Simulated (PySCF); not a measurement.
# InCl3 (SMILES [Cl][In]([Cl])[Cl]): TPSSh/def2-SVP (core potential)

Aim: the vertical singlet–triplet gap of InCl3 at TPSSh/def2-SVP (core potential), from 2 runs. 

Program for the calculation: PySCF 2.14.0.

1 further run of the same task is left out (set aside as unsound or not needed).

### 1 The structure to begin with

InCl3 has 4 atoms, charge 0, and is taken as a singlet. SMILES: `[Cl][In]([Cl])[Cl]`. The coordinates come from a PBE0-D4/def2-TZVP relaxation.

Bond lengths: Cl1–In2 2.293 Å, In2–Cl3 2.293 Å, In2–Cl4 2.293 Å. Angles: Cl1–In2–Cl3 120.0°, Cl1–In2–Cl4 120.0°, Cl3–In2–Cl4 120.0°.

### 2 A single-point energy at TPSSh/def2-SVP (core potential)

calc.py reads:

```python
# [Cl][In]([Cl])[Cl]
from pyscf import gto, dft

mol = gto.M(
    atom='''
Cl    -0.383425     0.985492     4.183098
In     0.027212    -0.027968    -0.010016
Cl     1.919773    -3.751484    -1.162748
Cl    -1.458869     2.680199    -3.048506
''',
    unit='bohr',
    ecp={'In': 'def2-svp'},
    spin=0,
    verbose=3,
    max_memory=1860,
    basis='def2-svp',
)

myscf = dft.RKS(mol, xc='tpssh')
myscf.grids.level = 4
myscf.conv_tol = 1e-10
myscf.kernel()
if not myscf.converged:
    myscf = myscf.newton().run(myscf.mo_coeff, myscf.mo_occ)

energy = myscf.e_tot
print(f'total energy: {energy:.8f} hartree')
```

On the command line:

```sh
$ OMP_NUM_THREADS=1 python calc.py
```

Output:

```text
converged SCF energy = -1570.42302187617
total energy: -1570.42302188 hartree
```

Wall time 29 s (1 thread of Arm Neoverse V1, shared host); peak memory 0.41 GiB.

### 3 The triplet at the same level

run.py reads:

```python
from pyscf import gto, dft

mol = gto.M(
    atom='Cl -0.202900 0.521500 2.213600; In 0.014400 -0.014800 -0.005300; Cl 1.015900 -1.985200 -0.615300; Cl -0.772000 1.418300 -1.613200',
    spin=2,
    max_memory=1860,
    basis='def2-svp',
    verbose=3,
    charge=0,
    ecp={'In': 'def2-svp'},
)

myscf = dft.UKS(mol, xc='tpssh')
myscf.conv_tol = 1e-10
myscf.grids.level = 4
myscf.kernel()
if not myscf.converged:
    myscf = myscf.newton().run(myscf.mo_coeff, myscf.mo_occ)

energy = myscf.e_tot
print(f'total energy: {energy:.8f} hartree')
```

On the command line:

```sh
$ OMP_NUM_THREADS=1 python run.py
```

Output:

```text
WARN: HOMO -0.572995048187425 >= LUMO -0.656294893766171

WARN: HOMO 0.100326878585715 >= LUMO 0.0120594277072904

WARN: HOMO -0.108424618199416 >= LUMO -0.290702980126197

WARN: HOMO -0.150874656742854 >= LUMO -0.27888209559033

WARN: HOMO -0.14781736914017 >= LUMO -0.276613628818787

WARN: HOMO -0.145482790872915 >= LUMO -0.289631935156339

WARN: HOMO -0.145250770816741 >= LUMO -0.292579462328473

WARN: HOMO -0.144023089561889 >= LUMO -0.290661195384588

WARN: HOMO -0.144319125175915 >= LUMO -0.29072965132932

WARN: HOMO -0.144194698261119 >= LUMO -0.290444242248091

WARN: HOMO -0.14423850958756 >= LUMO -0.290497809952446

WARN: HOMO -0.144226505111995 >= LUMO -0.290495292883158

WARN: HOMO -0.144234686130848 >= LUMO -0.290499843427747

WARN: HOMO -0.144231395484262 >= LUMO -0.290498888338233

WARN: HOMO -0.144231949104757 >= LUMO -0.290498822314561

WARN: HOMO -0.144232081849959 >= LUMO -0.290498846991659

WARN: HOMO -0.144232028744262 >= LUMO -0.290498834280511

WARN: HOMO -0.144232081714418 >= LUMO -0.290498844089726

converged SCF energy = -1570.25199205263  <S^2> = 2.0030954  2S+1 = 3.0020629
total energy: -1570.25199205 hartree
```

Wall time 72 s (1 thread of Arm Neoverse V1, shared host); peak memory 0.45 GiB.

### 4 Results

At TPSSh/def2-SVP (core potential):

```
                                        quantity           value
                           singlet: total energy  -1570.42302 Eh
                          singlet: dipole moment          0.00 D
                            singlet: HOMO energy        -8.56 eV
                            singlet: LUMO energy        -3.22 eV
                          singlet: HOMO–LUMO gap         5.35 eV
                           triplet: total energy  -1570.25199 Eh
                          triplet: dipole moment          0.00 D
     triplet: HOMO energy (highest over α and β)        -3.92 eV
                                   triplet: ⟨S²⟩           2.003
vertical energy of the triplet above the singlet        4.654 eV
```

In words: At this shape the triplet lies 4.65 eV (107 kcal/mol) above the singlet. Mulliken charges (singlet) run from -0.24 on Cl1 to +0.71 on In2; they depend strongly on the basis. Mulliken charges (triplet) run from -0.13 on Cl4 to +0.38 on In2.
